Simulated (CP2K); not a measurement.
# PM3 run of SnHOF (SMILES [OH][Sn][F])

What is the vertical singlet–triplet gap of SnHOF at PM3? 

The calculation is run with CP2K 2026.2.

1 further run of the same task is left out (it didn't finish).

### Step 1. Starting point

SnHOF has 4 atoms, charge 0, and is taken as a singlet. As SMILES, `[OH][Sn][F]`. The shape comes from GFN2-xTB, which is rough for such elements, and wasn't checked as a minimum.

Bond lengths: O1–Sn2 2.020 Å, Sn2–F3 2.083 Å, O1–H4 0.956 Å. Angles: O1–Sn2–F3 97.9°, Sn2–O1–H4 130.1°.

### Step 2. Energy and gradient at PM3

File molecule.pdb:

```
HETATM    1 O    MOL A   1      -0.979   0.329  -0.531  1.00  0.00           O
HETATM    2 Sn   MOL A   1      -0.088  -1.234   0.388  1.00  0.00          SN
HETATM    3 F    MOL A   1       1.721  -0.307   0.841  1.00  0.00           F
HETATM    4 H    MOL A   1      -0.654   1.213  -0.697  1.00  0.00           H
END
```

File qs.inp:

```
&GLOBAL
  PROJECT_NAME qs
  RUN_TYPE ENERGY_FORCE
  PRINT_LEVEL MEDIUM
&END GLOBAL

&FORCE_EVAL
  METHOD QUICKSTEP
  &DFT
    &QS
      METHOD PM3
      EPS_DEFAULT 1.0E-10
      &SE
        &COULOMB
          CUTOFF [angstrom] 50
          RC_RANGE [angstrom] 0
        &END COULOMB
        &EXCHANGE
          CUTOFF [angstrom] 50
          RC_RANGE [angstrom] 0
        &END EXCHANGE
      &END SE
    &END QS
    &POISSON
      PERIODIC NONE
      POISSON_SOLVER ANALYTIC
    &END POISSON
    &SCF
      SCF_GUESS ATOMIC
      EPS_SCF 1.0E-07
      MAX_SCF 150
      ADDED_MOS 4
      &DIAGONALIZATION
        ALGORITHM STANDARD
      &END DIAGONALIZATION
      &MIXING
        METHOD DIRECT_P_MIXING
        ALPHA 0.4
      &END MIXING
    &END SCF
    &PRINT
      &MOMENTS
        PERIODIC F
        REFERENCE COM
        MAX_MOMENT 1
      &END MOMENTS
      &MO ON
        ENERGIES T
        OCCUPATION_NUMBERS T
        NDIGITS 6
        &EACH
          QS_SCF 0
        &END EACH
        ADD_LAST NUMERIC
      &END MO
      &HIRSHFELD OFF
      &END HIRSHFELD
    &END PRINT
  &END DFT
  &SUBSYS
    &CELL
      ABC 18.7 18.4 17.5
      PERIODIC NONE
    &END CELL
    &TOPOLOGY
      COORD_FILE_NAME molecule.pdb
      COORD_FILE_FORMAT PDB
      CONN_FILE_FORMAT OFF
      &CENTER_COORDINATES
      &END CENTER_COORDINATES
    &END TOPOLOGY
  &END SUBSYS
  &PRINT
    &FORCES ON
    &END FORCES
  &END PRINT
&END FORCE_EVAL
```

Started as:

```bash
$ OMP_NUM_THREADS=1 cp2k.psmp -i qs.inp -o qs.out
```

The program printed:

```text
CP2K| version string:                                       CP2K version 2026.2
[...]
 GLOBAL| Method name                                                        CP2K
[...]
 GLOBAL| Run type                                                   ENERGY_FORCE
[...]
                             - Atoms:                                          4
[...]
                             - Spherical basis functions:                     13
[...]
 Number of electrons:                                                         18
[...]
     1 P_Mix/Diag. 0.40E+00    0.0     0.90219246       -28.2164765164 -2.82E+01
[...]
    17 DIIS/Diag.  0.82E-07    0.0     0.00000007       -30.5722804613 -5.15E-13
  *** SCF run converged in    17 steps ***
  Core-core repulsion energy [eV]:                            618.74395588725304
  Core Hamiltonian energy [eV]:                             -1443.40926481354154
  Two-electron integral energy [eV]:                          -14.49750015083441
  Electronic energy [eV]:                                   -1450.65801488895863
  Total energy [eV]:                                         -831.91405900170560
  Atomic reference energy [eV]:                               827.61259030204360
  Heat of formation [kcal/mol]:                               -99.19423255511438
[...]
 SE_DIPOLE| Moment [Debye]          1.11430575       1.37854141       0.00113943
 SE_DIPOLE| Derivative [a.u.]       0.00000000       0.00000000       0.00000000
 ENERGY| Total FORCE_EVAL ( QS ) energy [hartree]            -30.572280461262370
 FORCES| Atomic forces [hartree/bohr]
 FORCES|   Atom     x               y               z               |f|
 FORCES|      1  2.76068979E-02 -1.24369532E-02  1.60664786E-02   3.42775488E-02
 FORCES|      2  2.63956672E-02  5.41772625E-02 -7.39572511E-03   6.07174092E-02
 FORCES|      3 -4.79067321E-02 -2.14243440E-02 -1.30740712E-02   5.40831659E-02
 FORCES|      4 -6.09583308E-03 -2.03159654E-02  4.40331770E-03   2.16630292E-02
 FORCES| Sum    -2.22044605E-16 -1.94289029E-16 -2.22044605E-16
 FORCES| Total atomic force                                       3.69263917E-16
[...]
```

Run time: 0.97 s. Hardware: 1 thread of Intel Xeon Platinum 8375C at 2.90GHz (Ice Lake), shared host; peak memory 0.19 GiB.

### Step 3. The triplet

molecule.pdb is that of step 2.

File gas.inp:

```
&GLOBAL
 PROJECT_NAME gas
 RUN_TYPE ENERGY_FORCE
 PRINT_LEVEL MEDIUM
&END GLOBAL

&FORCE_EVAL
 METHOD QUICKSTEP
 &DFT
  CHARGE 0
  MULTIPLICITY 3
  SPIN_POLARIZED T
  ! Quickstep
  &QS
   METHOD PM3
   EPS_DEFAULT 1.0E-10
   &SE
    &COULOMB
     CUTOFF [angstrom] 50
     RC_RANGE [angstrom] 0
    &END COULOMB
    &EXCHANGE
     CUTOFF [angstrom] 50
     RC_RANGE [angstrom] 0
    &END EXCHANGE
   &END SE
  &END QS
  ! no periodic images
  &POISSON
   PERIODIC NONE
   POISSON_SOLVER ANALYTIC
  &END POISSON
  ! self-consistent field
  &SCF
   SCF_GUESS ATOMIC
   EPS_SCF 1.0E-07
   MAX_SCF 80
   ADDED_MOS 2
   &DIAGONALIZATION
    ALGORITHM STANDARD
   &END DIAGONALIZATION
   &MIXING
    METHOD DIRECT_P_MIXING
    ALPHA 0.4
   &END MIXING
  &END SCF
  ! extra output
  &PRINT
   &MOMENTS
    PERIODIC F
    REFERENCE COM
    MAX_MOMENT 1
   &END MOMENTS
   &MO ON
    ENERGIES T
    OCCUPATION_NUMBERS T
    NDIGITS 6
    &EACH
     QS_SCF 0
    &END EACH
    ADD_LAST NUMERIC
   &END MO
   &HIRSHFELD OFF
   &END HIRSHFELD
  &END PRINT
 &END DFT
 ! atoms, cell and kinds
 &SUBSYS
  &CELL
   ABC [angstrom] 18.7 18.4 17.5
   PERIODIC NONE
  &END CELL
  &TOPOLOGY
   COORD_FILE_NAME molecule.pdb
   COORD_FILE_FORMAT PDB
   CONN_FILE_FORMAT OFF
   &CENTER_COORDINATES
   &END CENTER_COORDINATES
  &END TOPOLOGY
 &END SUBSYS
 &PRINT
  &FORCES ON
  &END FORCES
 &END PRINT
&END FORCE_EVAL
```

Started as:

```bash
$ OMP_NUM_THREADS=1 cp2k.psmp -i gas.inp -o gas.out
```

The program printed:

```text
CP2K| version string:                                       CP2K version 2026.2
[...]
 GLOBAL| Method name                                                        CP2K
[...]
 GLOBAL| Run type                                                   ENERGY_FORCE
[...]
                             - Atoms:                                          4
[...]
                             - Spherical basis functions:                     13
[...]
 Number of electrons:                                                         10
[...]
     1 P_Mix/Diag. 0.40E+00    0.0     0.45109623       -28.2164765164 -2.82E+01
[...]
    26 DIIS/Diag.  0.14E-06    0.0     0.00000005       -30.4973531400 -1.14E-13
  *** SCF run converged in    26 steps ***
  Core-core repulsion energy [eV]:                            618.74395588725304
  Core Hamiltonian energy [eV]:                             -1423.95625726500953
  Two-electron integral energy [eV]:                          -49.32576304658909
  Electronic energy [eV]:                                   -1448.61913878830410
  Total energy [eV]:                                         -829.87518290105095
  Atomic reference energy [eV]:                               827.61259030204360
  Heat of formation [kcal/mol]:                               -52.17662898745603
[...]
 SE_DIPOLE| Moment [Debye]          1.40194217       2.33248047      -0.20487925
 SE_DIPOLE| Derivative [a.u.]       0.00000000       0.00000000       0.00000000
 ENERGY| Total FORCE_EVAL ( QS ) energy [hartree]            -30.497353139983826
 FORCES| Atomic forces [hartree/bohr]
 FORCES|   Atom     x               y               z               |f|
 FORCES|      1  4.08716588E-03 -1.59936534E-02  7.25688649E-03   1.80323120E-02
 FORCES|      2  4.60388007E-02  7.23209609E-02 -5.26368593E-03   8.58929505E-02
 FORCES|      3 -5.51649843E-02 -3.30740402E-02 -1.21580784E-02   6.54590445E-02
 FORCES|      4  5.03901768E-03 -2.32532672E-02  1.01648778E-02   2.58733623E-02
 FORCES| Sum     1.66533454E-16 -3.33066907E-16  2.77555756E-17
 FORCES| Total atomic force                                       3.73413080E-16
[...]
```

It took 1.1 s on 1 thread of Intel Xeon Platinum 8375C at 2.90GHz (Ice Lake), shared host; peak memory 0.19 GiB.

### Step 4. Summary of results

At PM3:

| quantity | value |
| --- | --- |
| singlet: total energy | -30.57228 Eh |
| singlet: dipole moment | 1.77 D |
| singlet: HOMO energy | -10.13 eV |
| singlet: LUMO energy | -1.49 eV |
| singlet: HOMO–LUMO gap | 8.64 eV |
| singlet: heat of formation at this unrelaxed shape | -99.2 kcal/mol |
| singlet: largest force on an atom | 3.122 eV/Å |
| triplet: total energy | -30.49735 Eh |
| triplet: dipole moment | 2.73 D |
| triplet: HOMO energy (highest over α and β) | -8.20 eV |
| triplet: LUMO energy (lowest over α and β) | -3.63 eV |
| triplet: heat of formation at this unrelaxed shape | -52.2 kcal/mol |
| triplet: largest force on an atom | 4.417 eV/Å |
| vertical energy of the triplet above the singlet | 2.039 eV |

What this shows: At this shape the triplet lies 2.04 eV (47 kcal/mol) above the singlet. The largest force (singlet) is 3.12 eV/Å: the shape isn't a stationary point for this species at this level.
